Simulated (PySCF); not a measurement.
# C4H7Cl2F3O: the cost of one run

Computed with tblite 0.8.0 and PySCF 2.14.0; each step states its level. No surroundings beyond the atoms listed, unless a continuum is named. Atoms count from 0, parts from 1.

### Step 1. The system as given

17 atoms, charge 0, multiplicity 1; geometry: GFN2-xTB. Parts: 1 = atoms 0–10, `C=C1C(O)C1(Cl)Cl`, charge 0; 2 = atoms 11–12, `F`, charge 0; 3 = atoms 13–14, `F`, charge 0; 4 = atoms 15–16, `F`, charge 0.

### Step 2. Shielding tensors: PBE0/pcSseg-1

The job: settings as JSON, then the geometry in Å.

```
{"job": {"kind": "nmr", "xc": "PBE0", "basis": "pcSseg-1", "pop": false, "iso": false}, "charge": 0, "multiplicity": 1, "parts": [{"atoms": "0-10", "charge": 0, "multiplicity": 1}, {"atoms": "11-12", "charge": 0, "multiplicity": 1}, {"atoms": "13-14", "charge": 0, "multiplicity": 1}, {"atoms": "15-16", "charge": 0, "multiplicity": 1}]}
C     -1.202050    -0.960110     0.804270
C     -0.392540    -0.180530     0.134330
C     -0.009300     1.173970    -0.321450
O      0.491720     2.129530     0.566110
C      0.824590    -0.043640    -0.670690
Cl     2.375540    -0.192590     0.180680
Cl     0.910140    -0.625540    -2.324870
H     -2.054490    -0.555670     1.323980
H     -1.053370    -2.026120     0.852560
H     -0.595550     1.649130    -1.099520
H      1.284200     1.768900     0.996980
F     -2.802080     2.329790    -0.949190
H     -3.309720     2.792160    -0.297820
F     -3.572150     3.470150     1.206890
H     -2.795450     3.363920     1.749040
F     -1.295210     2.908330     2.115470
H     -0.585390     2.631240     1.502390
```

Method: GIAO PBE0/pcSseg-1 NMR shielding, non-relativistic, gas phase.

Launch:

```
$ OMP_NUM_THREADS=1 python cluster_run.py task.json out
```

This one command runs all jobs of the session in turn.

**Question.** How long does this first job take on 1 thread of Arm Neoverse V1, shared host, and how much memory does it need?

About 38 s, with a peak of 0.98 GiB.
